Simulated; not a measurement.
# Mg8CoO8, 17 atoms: a single-point run on a GPU

The task is a converged self-consistent solution for Mg8CoO8 in a cell of 17 atoms. How long does it take, and what comes out?

Computed with a development build (DFT, PBE, norm-conserving potentials, task scf, unless a step's input says otherwise).

## (1) The structure to begin with

The structure is tetragonal, space group P4mm (No. 99). Conventional cell: a = 5.957 Å, b = 5.957 Å, c = 16.000 Å, α = 90.00°, β = 90.00°, γ = 90.00°. O (site symmetry m) is surrounded by 5 Mg at 2.11 Å. Around Mg (site symmetry 4mm) lie 5 O at 2.11 Å. Around Mg (site symmetry 2mm) lie 5 O at 2.11 Å. Mg (site symmetry m) is surrounded by 5 O at 2.11 Å. Around O (site symmetry 4mm) lie 1 Co at 2.00 Å and 5 Mg at 2.11 Å. O (site symmetry 2mm) is surrounded by 5 Mg at 2.11 Å. O (site symmetry 4mm) has 5 Mg at 2.11 Å as nearest neighbours. Only part of the 9 independent sites is listed.

Coordinates:

```cif
data_structure
_symmetry_space_group_name_H-M 'P4mm'
_symmetry_Int_Tables_number 99
_cell_length_a 5.9567
_cell_length_b 5.9567
_cell_length_c 16.0000
_cell_angle_alpha 90.000
_cell_angle_beta 90.000
_cell_angle_gamma 90.000
_cell_volume 567.71
loop_
_atom_site_label
_atom_site_type_symbol
_atom_site_symmetry_multiplicity
_atom_site_Wyckoff_symbol
_atom_site_fract_x
_atom_site_fract_y
_atom_site_fract_z
_atom_site_occupancy
O1 O 4 d 0.75000 0.75000 0.12500 1
Mg1 Mg 1 a 0.00000 0.00000 0.12500 1
Mg2 Mg 2 c 0.00000 0.50000 0.12500 1
Mg3 Mg 1 b 0.50000 0.50000 0.12500 1
Mg4 Mg 4 d 0.75000 0.75000 0.25662 1
O2 O 1 a 0.00000 0.00000 0.25662 1
O3 O 2 c 0.00000 0.50000 0.25662 1
O4 O 1 b 0.50000 0.50000 0.25662 1
Co1 Co 1 a 0.00000 0.00000 0.38162 1
```

## (2) Running it

input.yaml

```yaml
crystal:
  lattice:
    - [5.95666752, 0.0, 0.0]
    - [0.0, 5.95666752, 0.0]
    - [0.0, 0.0, 16.0]
  atoms:
    - { symbol: O, position: [0.0, 0.0, 0.125] }
    - { symbol: Mg, position: [0.25, 0.25, 0.125] }
    - { symbol: O, position: [0.0, 0.5, 0.125] }
    - { symbol: Mg, position: [0.25, 0.75, 0.125] }
    - { symbol: O, position: [0.5, 0.0, 0.125] }
    - { symbol: Mg, position: [0.75, 0.25, 0.125] }
    - { symbol: O, position: [0.5, 0.5, 0.125] }
    - { symbol: Mg, position: [0.75, 0.75, 0.125] }
    - { symbol: Mg, position: [0.0, 0.0, 0.256625] }
    - { symbol: O, position: [0.25, 0.25, 0.256625] }
    - { symbol: Mg, position: [0.0, 0.5, 0.256625] }
    - { symbol: O, position: [0.25, 0.75, 0.256625] }
    - { symbol: Mg, position: [0.5, 0.0, 0.256625] }
    - { symbol: O, position: [0.75, 0.25, 0.256625] }
    - { symbol: Mg, position: [0.5, 0.5, 0.256625] }
    - { symbol: O, position: [0.75, 0.75, 0.256625] }
    - { symbol: Co, position: [0.25, 0.25, 0.381625], spin: 3.0 }
kpoints:
  mp_grid: { grid: [1, 1, 1], shift: [0, 0, 0] }
hamiltonian:
  xc: pbe
  pseudopotentials: { kind: nc }
magnetization:
  spin_polarized: true
scf:
  occupations: { method: fermi_dirac, width: "0.05 eV" }
  lower_state_search: standard
output:
  dos: {}
```

Started as:

```sh
> dft run input.yaml --threads 8 --max-ram=40GiB --events-out ev
```

The run wrote its events to ev, one JSON record a line, each with the seconds since the start. This is an excerpt: events on set-up of hardware, phases and memory, routine notices, empty fields, the tables of k points, levels and occupations and some bookkeeping fields are left out, and numbers are rounded. The stream was stored slimmed: long arrays are kept only as their count, sum of squares and largest size, and of events that repeat many times not all were kept.

ev:

```text
{"event":"step_started","wall_s":0.021,"data":{"kind":"scf"}}
{"event":"scf_started","wall_s":0.300,"data":{"index":0,"role":"production"}}
{"event":"scf_iter","wall_s":0.833,"data":{"iter":1,"output_side_evaluated":false,"harris_foulkes_ev":-20841.433651,"e_count_term_ev":0.0,"delta":0.06967,"dr2_ev":73.063159,"dr2_mag_ev":4.618196,"dr2_mag_gated":true,"dr2_onsite_gated":false,"dr2_pauli_tau_gated":false,"ethr_ev":0.05033,"mixer_reset":false,"mag_mub":1.000008,"minority_exchange_residual_ev":4.855e-10,"beta_mag":0.3,"m_abs_mub":1.481999,"dr2_mag_threshold_ev":3.34e-08,"dr2_mag_threshold_reading_ev":4.618196}}
{"event":"scf_done","wall_s":5.121,"data":{"n_iterations":24,"n_hpsi":12217,"n_hpsi_bands":968,"free_energy_ev":-20821.087138,"lagrangian_ev":-20821.087138,"components":{"e_band":-4120.286395,"e_kinetic":11827.181771,"e_local":-88265.009775,"e_nonlocal":-5286.894917,"e_hartree":40741.055121,"e_xc":-3530.076864,"e_vxc":-3877.705274,"e_exx":0.0,"e_hubbard":0.0,"e_vhub":0.0,"e_paw":0.0,"e_vpaw":0.0,"e_vtau":0.0,"e_constraint_dc":0.0,"e_ewald":23692.752655,"e_disp":0.0,"e_smearing":-0.09513,"e_veff_alias":-5.53e-10,"e_penalty":0.0},"n_electrons":145.0,"spin_occupation_sums":[73.720805,71.279195],"spin_contamination":0.09736,"fermi_energy_ev":0.04439,"magnetization_mub":2.441609,"absolute_magnetization_mub":2.602283,"site_moments_mub":[0.0008402,0.002189,0.0008402,-0.0001859,0.0008402,-0.0001859,0.0008402,0.0005063,-0.001451,0.07694,-0.001451,-0.0006975,-0.001451,-0.0006975,-0.001451,-0.001589,1.997921],"missing_band_search":"by_band_table","post_processed":false,"stopped_at_budget":false,"ns_held":false,"mixing_algorithm":"MSR1","dielectric_reading":{"verdict":"not_negative","readings":[{"re":0.207989,"abs_im":0.0,"n_memories":7},{"re":0.210987,"abs_im":0.0,"n_memories":7},{"re":0.19097,"abs_im":0.0,"n_memories":7},{"re":0.199998,"abs_im":0.0,"n_memories":7}],"read_at":"this_close"}}}
{"event":"descent_point","wall_s":16.059,"data":{"stage":1,"n_products":46,"flipped_spin":true,"free_energy_change_ev":0.03493}}
{"event":"scf_started","wall_s":16.059,"data":{"index":1,"role":"production"}}
{"event":"scf_done","wall_s":21.336,"data":{"n_iterations":7,"n_hpsi":13767,"n_hpsi_bands":897,"free_energy_ev":-20821.087138,"lagrangian_ev":-20821.087138,"components":{"e_band":-4120.315145,"e_kinetic":11827.185144,"e_local":-88265.009073,"e_nonlocal":-5286.895954,"e_hartree":40741.052767,"e_xc":-3530.077554,"e_vxc":-3877.706099,"e_exx":0.0,"e_hubbard":0.0,"e_vhub":0.0,"e_paw":0.0,"e_vpaw":0.0,"e_vtau":0.0,"e_constraint_dc":0.0,"e_ewald":23692.752655,"e_disp":0.0,"e_smearing":-0.09512,"e_veff_alias":1.164e-09,"e_penalty":0.0},"n_electrons":145.0,"spin_occupation_sums":[73.721136,71.278864],"spin_contamination":0.09722,"fermi_energy_ev":0.04417,"magnetization_mub":2.442271,"absolute_magnetization_mub":2.602771,"site_moments_mub":[0.0008428,0.002191,0.0008428,-0.0001851,0.0008428,-0.0001851,0.0008428,0.0005071,-0.00145,0.077,-0.00145,-0.0006937,-0.00145,-0.0006937,-0.00145,-0.001586,1.998106],"missing_band_search":"by_band_table","post_processed":false,"stopped_at_budget":false,"ns_held":false,"mixing_algorithm":"MSR1","dielectric_reading":{"verdict":"not_negative","lowest":0.2502,"residual":3.254e-05}}}
{"event":"descent_point","wall_s":21.377,"data":{"stage":2,"n_products":46,"flipped_spin":true,"free_energy_change_ev":0.02527}}
{"event":"scf_started","wall_s":21.377,"data":{"index":2,"role":"production"}}
{"event":"scf_done","wall_s":28.104,"data":{"n_iterations":8,"n_hpsi":17245,"n_hpsi_bands":1062,"free_energy_ev":-20821.087138,"lagrangian_ev":-20821.087138,"components":{"e_band":-4120.303594,"e_kinetic":11827.18776,"e_local":-88265.018369,"e_nonlocal":-5286.896875,"e_hartree":40741.060909,"e_xc":-3530.078092,"e_vxc":-3877.706775,"e_exx":0.0,"e_hubbard":0.0,"e_vhub":0.0,"e_paw":0.0,"e_vpaw":0.0,"e_vtau":0.0,"e_constraint_dc":0.0,"e_ewald":23692.752655,"e_disp":0.0,"e_smearing":-0.09513,"e_veff_alias":-5.239e-10,"e_penalty":0.0},"n_electrons":145.0,"spin_occupation_sums":[73.72099,71.27901],"spin_contamination":0.09728,"fermi_energy_ev":0.04418,"magnetization_mub":2.44198,"absolute_magnetization_mub":2.602554,"site_moments_mub":[0.0008422,0.00219,0.0008422,-0.0001856,0.0008422,-0.0001856,0.0008422,0.0005066,-0.00145,0.07698,-0.00145,-0.0006922,-0.00145,-0.0006922,-0.00145,-0.001587,1.998024],"missing_band_search":"by_band_table","post_processed":false,"stopped_at_budget":false,"ns_held":false,"mixing_algorithm":"MSR1","dielectric_reading":{"verdict":"not_negative","lowest":0.208279,"residual":4.876e-05}}}
{"event":"descent_point","wall_s":28.145,"data":{"stage":3,"n_products":46,"flipped_spin":true,"free_energy_change_ev":0.02403}}
{"event":"scf_started","wall_s":28.145,"data":{"index":3,"role":"production"}}
{"event":"scf_iter","wall_s":34.185,"data":{"iter":8,"free_energy_ev":-20821.087138,"output_side_evaluated":true,"harris_foulkes_ev":-20821.087138,"e_count_term_ev":0.0,"abs_delta_harris_foulkes_plus_count_term_ev":2.256e-10,"delta":1.223e-06,"dr2_ev":4.008e-09,"dr2_mag_ev":3.888e-09,"dr2_mag_gated":true,"dr2_onsite_gated":false,"dr2_pauli_tau_gated":false,"band_drift_ev":1.01e-11,"ethr_ev":2.646e-12,"mixer_reset":false,"mag_mub":2.441053,"minority_exchange_residual_ev":1.655e-09,"m_abs_mub":2.601848}}
{"event":"scf_done","wall_s":34.185,"data":{"n_iterations":8,"n_hpsi":15277,"n_hpsi_bands":908,"free_energy_ev":-20821.087138,"lagrangian_ev":-20821.087138,"components":{"e_band":-4120.280911,"e_kinetic":11827.198974,"e_local":-88265.065559,"e_nonlocal":-5286.901227,"e_hartree":40741.102938,"e_xc":-3530.079785,"e_vxc":-3877.708938,"e_exx":0.0,"e_hubbard":0.0,"e_vhub":0.0,"e_paw":0.0,"e_vpaw":0.0,"e_vtau":0.0,"e_constraint_dc":0.0,"e_ewald":23692.752655,"e_disp":0.0,"e_smearing":-0.09513,"e_veff_alias":-6.839e-10,"e_penalty":0.0},"n_electrons":145.0,"spin_occupation_sums":[73.720526,71.279474],"spin_contamination":0.09745,"fermi_energy_ev":0.04439,"magnetization_mub":2.441053,"absolute_magnetization_mub":2.601848,"site_moments_mub":[0.0008381,0.002188,0.0008381,-0.0001864,0.0008381,-0.0001864,0.0008381,0.0005055,-0.001451,0.07688,-0.001451,-0.0007026,-0.001451,-0.0007026,-0.001451,-0.001591,1.997725],"missing_band_search":"by_band_table","post_processed":false,"stopped_at_budget":false,"ns_held":false,"mixing_algorithm":"MSR1","dielectric_reading":{"verdict":"not_negative","lowest":0.298012,"residual":1.179e-05}}}
{"event":"finished","wall_s":34.220,"data":{"n_iterations":24,"converged":true,"free_energy_ev":-20821.087138,"memory":{"peak_rss_gib":1.811584}}}
{"event":"device_alloc_peak","wall_s":34.247,"data":{"alloc_peak_gib":[3.902843]}}
{"event":"step_finished","wall_s":34.247,"data":{"kind":"scf"}}
```

It took 35 s on 1 × NVIDIA GB300 with 8 threads of Arm Neoverse V2 (Grace), shared host; peak host memory 1.8 GiB. GPU memory at its peak: 3.9 GiB.

## (3) What the events give

The clock, by part of the run:

```tsv
stage	seconds	share (%)
start-up	0.3	1
first SCF	4.8	14
all after it	29	85
```

## (4) What came out

| quantity | value |
| --- | --- |
| free energy | -20821.0871 eV (-1224.7698 eV/atom) |
| electrons solved for | 145 |
| SCF passes in all | 47 |
| total and absolute magnetisation | 2.44, 2.60 μB |
| site moments | O -0.00 to +0.08, Mg -0.00 to +0.00, Co +2.00 μB |
| wall time | 35 s (1 × NVIDIA GB300 with 8 threads of Arm Neoverse V2 (Grace), shared host) |

The largest share of the engine's clock (85 %) was the work after the first SCF. The moments add up almost wholly; this is the state that this run reached, after the program's own search of nearby states. With one magnetic atom in the cell no antiparallel order can form. The k sampling stands for a supercell only 6 Å thick at its thinnest, so the values belong to these settings.
